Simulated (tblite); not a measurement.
**C2H6BClO (SMILES CCB(O)Cl): IPEA1-xTB**

What is the energy change on altering one bond length of C2H6BClO at IPEA1-xTB? Input form: a Python script.

Program for the calculation: tblite 0.8.0.

32 further runs of the same task are left out: 32 set aside as unsound or not needed.

## 1. Starting point

C2H6BClO has 11 atoms, charge 0, and is taken as a singlet. As SMILES, `CCB(O)Cl`. Geometry: relaxed at PBE0-D4/def2-TZVP. This is a higher conformer, about 11 kJ/mol above the lowest found by a separate search.

Bond lengths: C1–C2 1.524 Å, C2–B3 1.570 Å, B3–O4 1.351 Å, B3–Cl5 1.769 Å, C1–H6 1.091 Å, C1–H7 1.092 Å, C1–H8 1.092 Å, C2–H9 1.100 Å, C2–H10 1.098 Å, O4–H11 0.961 Å. Some angles: C1–C2–B3 116.7°, C2–B3–O4 123.9°, C2–B3–Cl5 120.9°, O4–B3–Cl5 115.2°, C1–C2–H9 109.2°, C1–C2–H10 110.2°, B3–C2–H9 105.7°, B3–C2–H10 109.3°, C2–C1–H6 111.0°, C2–C1–H7 111.4°.

## 2. Energy and gradient at IPEA1-xTB

The input, xtb_job.py:

```python
import json
import numpy as np
from tblite.interface import Calculator

symbols = ["C", "C", "B", "O", "Cl", "H", "H", "H", "H", "H", "H"]
numbers = np.array([6, 6, 5, 8, 17, 1, 1, 1, 1, 1, 1])
positions = np.array([  # bohr
    [-1.670518, 0.003968, -2.195484],
    [0.048377, -1.010059, -0.118297],
    [1.456412, 0.999854, 1.548442],
    [2.136713, 0.611893, 3.977873],
    [2.360457, 3.955197, 0.274577],
    [-0.625499, 1.221141, -3.490891],
    [-2.506722, -1.529733, -3.294549],
    [-3.213290, 1.128166, -1.409547],
    [1.541072, -2.177342, -0.973965],
    [-1.003256, -2.306033, 1.113049],
    [1.599653, -1.004578, 4.607719],
])

xtb = Calculator("IPEA1-xTB", numbers, positions, charge=0, uhf=0)
xtb.set("accuracy", 0.1)
xtb.add("spin-polarization", 1.0)
result = xtb.singlepoint()

print(f"total energy: {result.get('energy') * 627.5095:.8f} kcal/mol")
eps = np.atleast_2d(result.get("orbital-energies")) * 27.211386
occ = np.atleast_2d(result.get("orbital-occupations"))
filled = occ.sum(axis=0) if eps.shape[0] == 1 else occ[0]
homo = np.nonzero(filled > 0.5)[0].max()
print(f"HOMO {eps[0, homo]:.4f} eV")
if homo + 1 < eps.shape[1]:
    print(f"LUMO {eps[0, homo + 1]:.4f} eV, gap {eps[0, homo + 1] - eps[0, homo]:.4f} eV")
mu = result.get("dipole") * 2.541746
print(f"Dipole moment: {np.linalg.norm(mu):.4f} D, components " + " ".join(f"{c:.4f}" for c in mu))
q = result.get("charges")
g = result.get("gradient")
print("atom     charge      dE/dx        dE/dy        dE/dz   (Eh/bohr)")
for i, s in enumerate(symbols):
    print(f"{s:<2}{i + 1:<3} {q[i]:9.4f} {g[i, 0]:12.7f} {g[i, 1]:12.7f} {g[i, 2]:12.7f}")
print(f"gradient norm {np.linalg.norm(g):.6f} Eh/bohr")
out = {k: np.asarray(result.get(k)).tolist() for k in ("energy", "gradient", "charges", "dipole", "orbital-energies", "orbital-occupations")}
out.update(symbols=symbols, positions=(positions * 0.529177210903).tolist())
json.dump(out, open("results.json", "w"))
```

Started as:

```console
$ python xtb_job.py
```

Standard output:

```text
------------------------------------------------------------
  cycle        total energy    energy error   density error
------------------------------------------------------------
      1     -18.84784021731  -1.9069757E+01   3.6736845E-01
      2     -18.97541479489  -1.2757458E-01   2.0925867E-01
      3     -18.95919061540   1.6224179E-02   1.0187352E-01
      4     -19.00356586119  -4.4375246E-02   8.0402442E-03
      5     -19.00405167987  -4.8581868E-04   2.7603067E-03
      6     -19.00408267720  -3.0997337E-05   1.0528638E-03
      7     -19.00409134127  -8.6640671E-06   3.6948754E-04
      8     -19.00409233353  -9.9225680E-07   1.4150253E-04
      9     -19.00409243210  -9.8573057E-08   6.2085862E-05
     10     -19.00409246671  -3.4605485E-08   9.8647081E-06
     11     -19.00409246748  -7.7917406E-10   7.0854586E-07
------------------------------------------------------------

 total:                                   0.016 sec
total energy: -11925.24856223 kcal/mol
HOMO -12.7410 eV
LUMO -6.7682 eV, gap 5.9727 eV
Dipole moment: 4.6039 D, components -1.4573 -4.2732 0.9012
atom     charge      dE/dx        dE/dy        dE/dz   (Eh/bohr)
C 1     -0.0603    0.0044791   -0.0034622    0.0052228
C 2     -0.0716    0.0043926    0.0111964    0.0037101
B 3      0.0897   -0.0219326   -0.0427947   -0.0130322
O 4     -0.2735    0.0050552   -0.0071310    0.0226462
Cl5     -0.1347    0.0066991    0.0261593   -0.0143304
H 6      0.0304   -0.0016854    0.0007071    0.0008379
H 7      0.0305   -0.0010511    0.0020062   -0.0006627
H 8      0.0304    0.0000644    0.0009657   -0.0018847
H 9      0.0578    0.0012749    0.0033976    0.0052361
H 10     0.0436    0.0045595    0.0038647    0.0029739
H 11     0.2578   -0.0018557    0.0050908   -0.0107169
gradient norm 0.066838 Eh/bohr
```

Wall time 0.23 s (1 thread of Intel Xeon at 2.70GHz, shared host).

## 3. The distorted shape at the same level

The input, run.py:

```python
import json
import numpy as np
from tblite.interface import Calculator

symbols = ["C", "C", "B", "O", "Cl", "H", "H", "H", "H", "H", "H"]
numbers = np.array([6, 6, 5, 8, 17, 1, 1, 1, 1, 1, 1])
positions = np.array([  # bohr
    [-2.416924, 0.587656, -1.767616],
    [-0.698029, -0.426371, 0.309571],
    [0.710006, 1.583541, 1.976310],
    [1.390307, 1.195581, 4.405742],
    [1.614051, 4.538884, 0.702445],
    [-1.371905, 1.804828, -3.063023],
    [-3.253128, -0.946046, -2.866681],
    [-3.959696, 1.711854, -0.981679],
    [1.541072, -2.177342, -0.973965],
    [-1.749662, -1.722346, 1.540917],
    [0.853247, -0.420891, 5.035587],
])

calc = Calculator("IPEA1-xTB", numbers, positions, charge=0, uhf=0)
calc.set("accuracy", 0.1)
calc.add("spin-polarization", 1.0)
sp = calc.singlepoint()

print(f"Energy: {sp.get('energy') * 2625.4996:.8f} kJ/mol")
eps = np.atleast_2d(sp.get("orbital-energies")) * 27.211386
occ = np.atleast_2d(sp.get("orbital-occupations"))
filled = occ.sum(axis=0) if eps.shape[0] == 1 else occ[0]
homo = np.nonzero(filled > 0.5)[0].max()
print("  MO   occupation   energy/eV")
for i in range(max(0, homo - 4), min(eps.shape[1], homo + 5)):
    print(f"{i + 1:4d} {filled[i]:10.4f} {eps[0, i]:12.4f}")
mu = sp.get("dipole") * 2.541746
print(f"Dipole moment: {np.linalg.norm(mu):.4f} D, components " + " ".join(f"{c:.4f}" for c in mu))
q = sp.get("charges")
g = sp.get("gradient")
print("atom     charge      dE/dx        dE/dy        dE/dz   (Eh/bohr)")
for i, s in enumerate(symbols):
    print(f"{s:<2}{i + 1:<3} {q[i]:9.4f} {g[i, 0]:12.7f} {g[i, 1]:12.7f} {g[i, 2]:12.7f}")
print(f"gradient norm {np.linalg.norm(g):.6f} Eh/bohr")
out = {k: np.asarray(sp.get(k)).tolist() for k in ("energy", "gradient", "charges", "dipole", "orbital-energies", "orbital-occupations")}
out.update(symbols=symbols, positions=(positions * 0.529177210903).tolist())
json.dump(out, open("results.json", "w"))
```

Started as:

```console
$ python run.py
```

Standard output:

```text
------------------------------------------------------------
  cycle        total energy    energy error   density error
------------------------------------------------------------
      1     -18.76179509317  -1.8961195E+01   3.5772249E-01
      2     -18.88180550469  -1.2001041E-01   2.0550450E-01
      3     -18.86336412042   1.8441384E-02   1.0151022E-01
      4     -18.90708155477  -4.3717434E-02   1.4052719E-02
      5     -18.90919863908  -2.1170843E-03   3.6741047E-03
      6     -18.90925704988  -5.8410799E-05   1.4273766E-03
      7     -18.90927363527  -1.6585388E-05   6.1538793E-04
      8     -18.90927598553  -2.3502634E-06   1.3395106E-04
      9     -18.90927602987  -4.4337650E-08   6.0233923E-05
     10     -18.90927606867  -3.8799627E-08   1.5122357E-05
     11     -18.90927607056  -1.8923423E-09   2.1340361E-06
     12     -18.90927607060  -4.2408743E-11   2.6605758E-07
------------------------------------------------------------

 total:                                   0.013 sec
Energy: -49646.29675966 kJ/mol
  MO   occupation   energy/eV
  11     1.0000     -14.2196
  12     1.0000     -13.5916
  13     1.0000     -13.4803
  14     1.0000     -13.2275
  15     1.0000     -12.6578
  16     0.0000      -7.0895
  17     0.0000      -6.6421
  18     0.0000      -5.8310
  19     0.0000      -4.5095
Dipole moment: 4.5474 D, components -2.0665 -3.9032 1.0833
atom     charge      dE/dx        dE/dy        dE/dz   (Eh/bohr)
C 1     -0.0573   -0.0103797    0.0079248    0.0067897
C 2     -0.0433   -0.0467337    0.0458746    0.0366039
B 3      0.0819   -0.0289066   -0.0281935    0.0011155
O 4     -0.2720    0.0073684   -0.0069878    0.0206200
Cl5     -0.1352    0.0077714    0.0261087   -0.0140548
H 6      0.0278   -0.0008475    0.0003854    0.0007688
H 7      0.0265   -0.0003786    0.0011522   -0.0006459
H 8      0.0465   -0.0005556    0.0011272   -0.0054283
H 9      0.0254    0.0798529   -0.0622642   -0.0453888
H 10     0.0437   -0.0044698    0.0093127    0.0101990
H 11     0.2561   -0.0027212    0.0055599   -0.0105791
gradient norm 0.147151 Eh/bohr
```

Run time: 0.16 s. Hardware: 1 thread of Intel Xeon at 2.70GHz, shared host.

## 4. Results

Level: IPEA1-xTB.

| quantity | value |
| --- | --- |
| first shape: total energy | -19.00409 Eh |
| first shape: dipole moment | 4.60 D |
| first shape: HOMO energy | -12.74 eV |
| first shape: LUMO energy | -6.77 eV |
| first shape: HOMO–LUMO gap | 5.97 eV |
| first shape: largest force on an atom | 2.562 eV/Å |
| distorted shape: total energy | -18.90928 Eh |
| distorted shape: dipole moment | 4.55 D |
| distorted shape: HOMO energy | -12.66 eV |
| distorted shape: LUMO energy | -7.09 eV |
| distorted shape: HOMO–LUMO gap | 5.57 eV |
| distorted shape: largest force on an atom | 5.706 eV/Å |
| energy change with the C2–H9 bond stretched from 1.100 to 1.650 Å | 2.580 eV |

In words: With the C2–H9 bond stretched from 1.100 to 1.650 Å the energy rises by 2.58 eV (249 kJ/mol). The first shape isn't relaxed at this level, so the change isn't measured from a minimum. The largest force (first shape) is 2.56 eV/Å: the shape isn't a stationary point for this species at this level. Mulliken charges (first shape) run from -0.27 on O4 to +0.26 on H11. Mulliken charges (distorted shape) run from -0.27 on O4 to +0.26 on H11.
